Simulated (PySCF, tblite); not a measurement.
**C5H6BrFSi+ (doublet): geometry, infrared bands and EPR parameters**

Aim: predict the infrared bands and EPR parameters of C5H6BrFSi+ (doublet) (`[CH+]=[C]/C=C(\C)[Si@@H](F)Br`).

The runs use tblite 0.8.0 and PySCF 2.14.0, with density-fitted response routines of our own; the level of theory stands in each step. All values are computed, except where a source is named. Atoms count from 0, in the outputs and in this text.

### 1 The starting structure

14 atoms, charge 1, multiplicity 2; geometry from: force field or distance geometry start.

Bonds of the start (Å): C0–C1 1.33, C1–C2 1.47, C2–C3 1.34, C3–C4 1.48, C3–Si5 1.86, Si5–F6 1.68, Si5–Br7 2.26, C0–H8 1.06, C2–H9 1.08, C4–H10 1.13, C4–H11 1.11, C4–H12 1.10, Si5–H13 1.46.

### 2 Geometry optimisation with GFN2-xTB

Job settings and geometry (Å):

```
{"job": {"kind": "relax", "xc": "GFN2-xTB", "basis": "xTB"}, "charge": 1, "multiplicity": 2}
C      2.754700    -0.685000    -0.090500
C      2.053500     0.076300     0.742100
C      0.659800    -0.297400     1.016200
C     -0.281300     0.174800     0.182200
C      0.119200     1.032500    -0.955900
Si    -2.050200    -0.284300     0.504800
F     -3.003800     1.051200     0.161800
Br    -2.492500    -2.008900    -0.891600
H      3.434900    -1.180500    -0.730300
H      0.359400    -0.918900     1.848100
H     -0.789700     1.407900    -1.510100
H      0.747000     0.447700    -1.666400
H      0.633700     1.899100    -0.526400
H     -2.145300    -0.714900     1.893800
```

On the command line:

```bash
$ OMP_NUM_THREADS=1 python probes_run.py task.json out
```

This one command runs all jobs of the session in turn.

The log of the run:

```text
step      E/eV     max force
  0    -646.37031    7.855
  1    -646.49520   15.142
  2    -647.24586    3.488
  3    -647.38240    2.212
  4    -647.58334    1.245
  5    -647.67728    1.162
  6    -647.74900    0.999
  7    -647.78808    0.620
  8    -647.89263    1.076
  9    -647.94068    1.288
 10    -647.99247    0.753
 11    -648.04087    0.849
 12    -648.08103    0.812
 13    -648.10833    0.361
 14    -648.12384    0.313
 15    -648.13270    0.272
 16    -648.14041    0.225
 17    -648.14555    0.221
 18    -648.14969    0.166
 19    -648.15356    0.181
 20    -648.15839    0.325
 21    -648.16348    0.304
 22    -648.16722    0.265
 23    -648.16990    0.143
 24    -648.17262    0.140
 25    -648.17523    0.198
 26    -648.17855    0.183
 27    -648.18192    0.200
 28    -648.18482    0.198
 29    -648.18757    0.140
 30    -648.19039    0.134
 31    -648.19284    0.119
 32    -648.19461    0.118
 33    -648.19582    0.137
 34    -648.19708    0.165
 35    -648.19896    0.135
 36    -648.20103    0.112
 37    -648.20255    0.116
 38    -648.20360    0.151
 39    -648.20462    0.186
 40    -648.20585    0.178
 41    -648.20741    0.144
 42    -648.20936    0.160
 43    -648.21194    0.172
 44    -648.21590    0.167
 45    -648.22139    0.201
 46    -648.22724    0.403
 47    -648.23254    0.326
 48    -648.23836    0.180
 49    -648.24244    0.258
 50    -648.25066    0.219
 51    -648.26289    0.455
 52    -648.27147    0.167
 53    -648.27810    0.494
 54    -648.28387    0.181
 55    -648.29085    0.402
 56    -648.29530    0.272
 57    -648.29945    0.236
 58    -648.30196    0.193
 59    -648.30485    0.277
 60    -648.30816    0.243
 61    -648.31191    0.315
 62    -648.31515    0.177
 63    -648.31789    0.112
 64    -648.31924    0.076
 65    -648.31990    0.143
 66    -648.32047    0.056
 67    -648.32123    0.071
 68    -648.32208    0.074
 69    -648.32261    0.070
 70    -648.32306    0.045
 71    -648.32344    0.047
 72    -648.32376    0.047
 73    -648.32404    0.050
 74    -648.32443    0.055
 75    -648.32498    0.067
 76    -648.32563    0.077
 77    -648.32623    0.080
 78    -648.32671    0.073
 79    -648.32722    0.059
 80    -648.32787    0.068
 81    -648.32857    0.065
 82    -648.32909    0.051
 83    -648.32937    0.035
 84    -648.32953    0.034
 85    -648.32967    0.030
 86    -648.32981    0.040
 87    -648.32996    0.034
 88    -648.33013    0.034
 89    -648.33032    0.037
 90    -648.33053    0.035
 91    -648.33077    0.044
 92    -648.33109    0.049
 93    -648.33149    0.054
 94    -648.33196    0.056
 95    -648.33247    0.066
 96    -648.33295    0.084
 97    -648.33335    0.107
 98    -648.33371    0.111
 99    -648.33412    0.083
100    -648.33466    0.037
101    -648.33517    0.061
102    -648.33564    0.101
103    -648.33612    0.109
104    -648.33643    0.089
105    -648.33672    0.047
106    -648.33701    0.055
107    -648.33736    0.039
108    -648.33757    0.049
109    -648.33779    0.042
110    -648.33812    0.045
111    -648.33846    0.047
112    -648.33870    0.033
113    -648.33879    0.018
114    -648.33882    0.017
115    -648.33885    0.021
116    -648.33892    0.023
117    -648.33903    0.020
118    -648.33915    0.021
119    -648.33921    0.014
120    -648.33924    0.018
121    -648.33929    0.021
122    -648.33938    0.029
123    -648.33953    0.027
124    -648.33965    0.062
125    -648.33977    0.023
126    -648.33984    0.014
127    -648.33988    0.016
128    -648.33991    0.014
129    -648.33993    0.009
```

The steps of the relaxation: (not every step is listed)

| step | energy from step 0 (eV) | largest force (eV/Å) |
| --- | --- | --- |
| 0 | 0.0000 | 7.8552 |
| 1 | -0.1249 | 15.1424 |
| 2 | -0.8755 | 3.4885 |
| 3 | -1.0121 | 2.2123 |
| 4 | -1.2130 | 1.2453 |
| 5 | -1.3070 | 1.1620 |
| 6 | -1.3787 | 0.9988 |
| 7 | -1.4178 | 0.6200 |
| 8 | -1.5223 | 1.0757 |
| 19 | -1.7832 | 0.1807 |
| 30 | -1.8201 | 0.1342 |
| 41 | -1.8371 | 0.1438 |
| 52 | -1.9012 | 0.1675 |
| 63 | -1.9476 | 0.1118 |
| 74 | -1.9541 | 0.0549 |
| 85 | -1.9594 | 0.0301 |
| 96 | -1.9626 | 0.0842 |
| 107 | -1.9670 | 0.0394 |
| 118 | -1.9688 | 0.0214 |
| 124 | -1.9693 | 0.0621 |
| 125 | -1.9695 | 0.0227 |
| 126 | -1.9695 | 0.0137 |
| 127 | -1.9696 | 0.0157 |
| 128 | -1.9696 | 0.0136 |
| 129 | -1.9696 | 0.0090 |

Close pairs (by a distance rule), those that changed most:

| bond | before (Å) | after (Å) | change (Å) |
| --- | --- | --- | --- |
| C0–C1 | 1.328 | 1.213 | -0.115 |
| Si5–F6 | 1.676 | 1.587 | -0.089 |
| C1–C2 | 1.469 | 1.386 | -0.082 |
| C3–Si5 | 1.856 | 1.924 | +0.068 |
| Si5–Br7 | 2.263 | 2.227 | -0.035 |
| C4–H10 | 1.129 | 1.096 | -0.032 |
| C2–C3 | 1.343 | 1.370 | +0.027 |
| C4–H11 | 1.114 | 1.089 | -0.025 |

The next job starts from the end point, and lists it.

### 3 Infrared spectrum with GFN2-xTB

Job settings and geometry (Å):

```
{"job": {"kind": "ir", "xc": "GFN2-xTB", "basis": "xTB"}, "charge": 1, "multiplicity": 2}
C      3.177862    -0.592520     0.109956
C      1.983501    -0.710311     0.288514
C      0.621855    -0.851251     0.507112
C     -0.310534     0.050383     0.065650
C     -0.037825     1.034572    -0.985427
Si    -2.099266    -0.008188     0.771702
F     -2.795519     1.273265     0.145183
Br    -2.826419    -1.795513    -0.340706
H      4.215045    -0.523312    -0.068283
H      0.335071    -1.704159     1.112016
H     -0.704286     0.880793    -1.842387
H      0.987165     0.970907    -1.348638
H     -0.278589     2.041217    -0.633729
H     -2.268739    -0.066356     2.196871
```

The log of the run:

```text
mode    cm-1     km/mol
  1      25.4      2.32
  2      53.7      5.99
  3      96.3      2.17
  4     111.7      9.49
  5     126.6      6.34
  6     154.3     17.09
  7     174.5     20.73
  8     255.8      2.61
  9     313.2     13.72
 10     341.6      0.33
 11     388.4     30.16
 12     415.7      4.39
 13     452.6     25.69
 14     554.2     61.18
 15     592.7     70.89
 16     641.2     32.76
 17     649.8     22.24
 18     710.6     35.77
 19     800.3      1.87
 20     888.5    167.23
 21     914.5      9.87
 22     962.5     43.29
 23    1065.4     19.42
 24    1097.7     55.90
 25    1263.6      7.26
 26    1313.6    270.63
 27    1353.7     44.82
 28    1402.9      1.89
 29    1458.1    135.05
 30    2152.7    403.93
 31    2491.2    118.76
 32    2923.3     14.34
 33    2978.3     58.17
 34    3025.7      3.45
 35    3030.6      7.60
 36    3332.7    142.14
```

Which atoms move in the most intense modes:

| cm⁻¹ | km/mol | atoms |
| --- | --- | --- |
| 554 | 61.2 | H13 92 % |
| 593 | 70.9 | H13 90 % |
| 888 | 167.2 | F6 56 %, Si5 40 % |
| 1314 | 270.6 | H12 40 %, H10 37 %, C4 11 % |
| 1458 | 135.1 | C3 35 %, C2 32 %, H10 13 % |
| 2153 | 403.9 | C1 60 %, C0 30 % |
| 2491 | 118.8 | H13 97 % |
| 3333 | 142.1 | H8 87 %, C0 13 % |

### 4 g tensor and hyperfine couplings: B3LYP/def2-TZVP-core+pcH-1

The job, as its differences from that of step 3:

```diff
@@ -1,2 +1,2 @@
-{"job": {"kind": "ir", "xc": "GFN2-xTB", "basis": "xTB"}, "charge": 1, "multiplicity": 2}
+{"job": {"kind": "epr", "basis": "pcH-1"}, "charge": 1, "multiplicity": 2}
 C      3.177862    -0.592520     0.109956
```

Level: UKS B3LYP, def2-TZVP-core on Br, pcH-1 on C F H Si, non-relativistic, mean-field spin-orbit, GIAO.

The log of the run:

```text
UKS, coarse grid
  cycle   1  E = -3157.29982690  |g| = 1.63e+00
  cycle   2  E = -3157.13554498  |g| = 9.96e-01
  cycle   3  E = -3157.21969886  |g| = 7.29e-01
  cycle   4  E = -3157.39553382  |g| = 2.06e-01
  cycle   5  E = -3157.41178003  |g| = 1.02e-01
  cycle   6  E = -3157.41707107  |g| = 1.66e-02
  cycle   7  E = -3157.41715898  |g| = 8.57e-03
  cycle   8  E = -3157.41720040  |g| = 2.63e-03
  cycle   9  E = -3157.41721060  |g| = 1.48e-03
  cycle  10  E = -3157.41721074  |g| = 7.44e-04
UKS, final grid
  cycle   1  E = -3157.41726039  |g| = 8.31e-04
  cycle   2  E = -3157.41726019  |g| = 1.27e-03
  cycle   3  E = -3157.41726089  |g| = 1.81e-04
  cycle   4  E = -3157.41726094  |g| = 1.81e-04
  cycle   5  E = -3157.41726099  |g| = 8.42e-05
  cycle   6  E = -3157.41726100  |g| = 4.20e-05
  cycle   7  E = -3157.41726100  |g| = 1.56e-05
E = -3157.41726100 Eh   <S^2> = 0.7611 (exact 0.7500)
g shifts (ppm)      1          2          3
  rmc          -172       -172       -172
  gc             16         43         13
  oz_so        1155      11757      52533
  total        1004      11629      52378
hyperfine (MHz)  atom isotope    a_iso     a_fc   dipolar eigenvalues
    0   13C      28.07      28.05    -33.10    -28.64     61.74
    1   13C     -21.99     -22.04     -9.94      0.15      9.79
    2   13C       8.29       8.32    -21.39    -18.87     40.26
    3   13C      22.44      22.54    -30.67    -26.17     56.84
    4   13C      -9.41      -9.44     -3.79     -2.47      6.26
    5  29Si       9.16       9.48     -1.00     -0.40      1.40
    6   19F      -1.07      -2.27     -2.31     -0.16      2.47
    7  79Br      36.25      -6.72   -119.72   -116.77    236.48
    8    1H     -31.68     -31.69    -14.67     -3.00     17.67
    9    1H      -9.78      -9.77     -9.29     -3.68     12.97
   10    1H      70.01      70.02     -3.76     -2.94      6.70
   11    1H       6.63       6.63     -3.13      0.50      2.63
   12    1H      56.85      56.84     -3.35     -1.31      4.66
   13    1H      -5.30      -5.32     -1.58     -0.88      2.46
```

It took 5.6 min on 1 thread of Arm Neoverse V1, shared host; peak memory 1.4 GiB.

Principal g values 2.00332, 2.01395, 2.05470; g(iso) = 2.02399, against 2.00232 for a free electron.

Hyperfine couplings; where a row names several nuclei, a(iso) is their mean (it holds for fast rotation or exchange) and the dipolar term the largest among them:

| nuclei | isotope | a(iso) (MHz) | a(iso) (G, at g = 2.0023) | largest dipolar term (MHz) |
| --- | --- | --- | --- | --- |
| H10, H11, H12 | 1H | 44.5 | 15.9 | 6.7 |
| Br7 | 79Br | 36.2 | 12.9 | 236.5 |
| H8 | 1H | -31.7 | -11.3 | 17.7 |
| C0 | 13C | 28.1 | 10.0 | 61.7 |
| C3 | 13C | 22.4 | 8.0 | 56.8 |
| C1 | 13C | -22.0 | -7.8 | -9.9 |
| H9 | 1H | -9.8 | -3.5 | 13.0 |
| C4 | 13C | -9.4 | -3.4 | 6.3 |
| Si5 | 29Si | 9.2 | 3.3 | 1.4 |
| C2 | 13C | 8.3 | 3.0 | 40.3 |
| H13 | 1H | -5.3 | -1.9 | 2.5 |
| F6 | 19F | -1.1 | -0.4 | 2.5 |

Mulliken spin populations:

C0 0.39; C1 -0.05; C2 0.23; C3 0.30; C4 -0.01; Si5 -0.01; F6 0.00; Br7 0.13; H8 -0.01; H9 -0.01; H10 0.03; H11 0.00; H12 0.02; H13 0.00

In first order the couplings over 0.8 MHz of 1H, 79Br, 19F give 256 distinct lines over 103.5 G, if the averaged nuclei exchange fast.

The fields below are evaluated on a grid from the run's orbitals.

ELF in a plane through or near 8 of the atoms.

Values, 10 rows by 14 columns:
```
0.00 0.00 0.00 0.00 0.00 0.00 0.00 0.00 0.00 0.00 0.00 0.00 0.00 0.00
0.00 0.00 0.00 0.00 0.00 0.00 0.02 0.00 0.00 0.00 0.00 0.00 0.00 0.00
0.00 0.00 0.00 0.03 0.11 0.01 0.97 0.72 0.01 0.02 0.01 0.00 0.00 0.00
0.00 0.00 0.04 0.47 0.75 0.35 0.94 0.55 0.08 0.34 0.10 0.01 0.00 0.00
0.00 0.01 0.98 0.88 0.72 0.26 0.15 0.69 0.64 0.66 0.15 0.00 0.00 0.00
0.00 0.00 0.98 0.93 0.83 0.58 0.20 0.39 0.78 0.32 0.56 0.04 0.00 0.00
0.00 0.00 0.02 0.12 0.20 0.24 0.92 0.21 0.08 0.64 0.74 0.08 0.00 0.00
0.00 0.00 0.00 0.00 0.00 0.90 0.89 0.70 0.21 0.04 0.10 0.00 0.00 0.00
0.00 0.00 0.00 0.00 0.00 0.02 0.03 0.06 0.03 0.00 0.00 0.00 0.00 0.00
0.00 0.00 0.00 0.00 0.00 0.00 0.00 0.00 0.00 0.00 0.00 0.00 0.00 0.00
```
The map spans 13.7 Å across and 9.2 Å up, centred on the molecule. Atoms in the plane (x, y in Å): C0 (-3.2, 0.4), C1 (-2.0, 0.7), C2 (-0.7, 1.0), C3 (0.3, 0.0), C4 (0.1, -1.4), Si5 (2.1, 0.6), H8 (-4.2, 0.2), H9 (-0.4, 2.0).

On the surface of density 0.002 e/bohr³ the electrostatic potential runs from 2.42 V near F6 to 6.06 V near H9.

The spin density lies nearest to C0, C3 about 25 % each; C2 16 %; Br7 12 %; C1 7 % (both signs).

### 5 Summary of results

| quantity | value |
| --- | --- |
| strongest single infrared mode (GFN2-xTB) | 2153 cm⁻¹, 404 km/mol |
| zero-point energy (GFN2-xTB) | 55.1 kcal/mol |
| g(iso) (B3LYP) | 2.02399 |
| ⟨S²⟩ | 0.761 (exact 0.75) |
| largest a(iso) (averaged by class) | 1H on H10, H11, H12, 44.5 MHz |

In words: Relaxing lowered the energy by 1.970 eV in 129 steps; the close pair that moved most is C0–C1, from 1.328 to 1.213 Å. All 36 modes are real, so the xTB geometry is a minimum. The strongest single mode, at 2153 cm⁻¹, moves mainly C1 and C0. GFN2-xTB is a fitted tight-binding method: band positions and strengths are rough. Its intensities can rank the bands wrongly. The largest spin populations lie on C0 (0.39 e), C3 (0.30 e). The isotropic g lies 21.7 ppt above the free-electron value. The hyperfine terms hold no scalar relativity, which the heavier nuclei need.
